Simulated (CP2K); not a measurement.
Crystal: MoSe.

```
Mo Se
1.0
     3.47067    0.00000    0.00000
    -1.73533    3.00569    0.00000
     0.00000    0.00000    4.37280
Mo Se
1 1
Direct
  0.66667 0.33333 0.02544
  0.33333 0.66667 0.11843
```

The cell was built by a generator and needn't be a form met in nature.

Program: CP2K 2026.2. Alike in all runs: task atomic charges; level PBE; no spin polarisation; cell as given; k mesh 9 × 9 × 6; smearing fermi-dirac 0.05 eV.

Task: Order these runs on this cell by their pressure, lowest first.
A. potentials or basis GTH_POTENTIALS Mo GTH-PBE-q14, Se GTH-PBE-q6; SZV-MOLOPT-SR-GTH basis; ADDED_MOS [4]
B. potentials or basis POTENTIAL_UZH Mo GTH-PBE-q14, Se GTH-PBE-q6; ccGRB-D basis; ADDED_MOS [13]
C. potentials or basis GTH_POTENTIALS Mo GTH-PBE-q14, Se GTH-PBE-q6; TZVP-MOLOPT-SR-GTH basis; ADDED_MOS [13]
D. potentials or basis POTENTIAL_UZH Mo GTH-PBE-q14, Se GTH-PBE-q6; DZVP-MOLOPT-PBE-GTH basis; ADDED_MOS [13]

Result: C (72.5 GPa), D (74.3 GPa), B (78.8 GPa), A (92.4 GPa).

Caveats: the pressure on the cell as given is tens of GPa; this functional lacks dispersion, which binds the layers, so the pressure and a relaxed spacing across them are unreliable; the basis of atomic orbitals isn't converged, which shifts pressures, moduli and gaps; a minimal basis gives rough bond lengths, pressures and levels (some runs).

Cost: 4 timed runs behind this (inputs of 2 atoms) needed 14 to 55 s of wall time each, on one thread of Arm Neoverse V2. Launch command: `OMP_NUM_THREADS=1 cp2k.psmp -i mose_charges.inp -o mose_charges.out`. The hosts were shared with other jobs, which can slow a run.
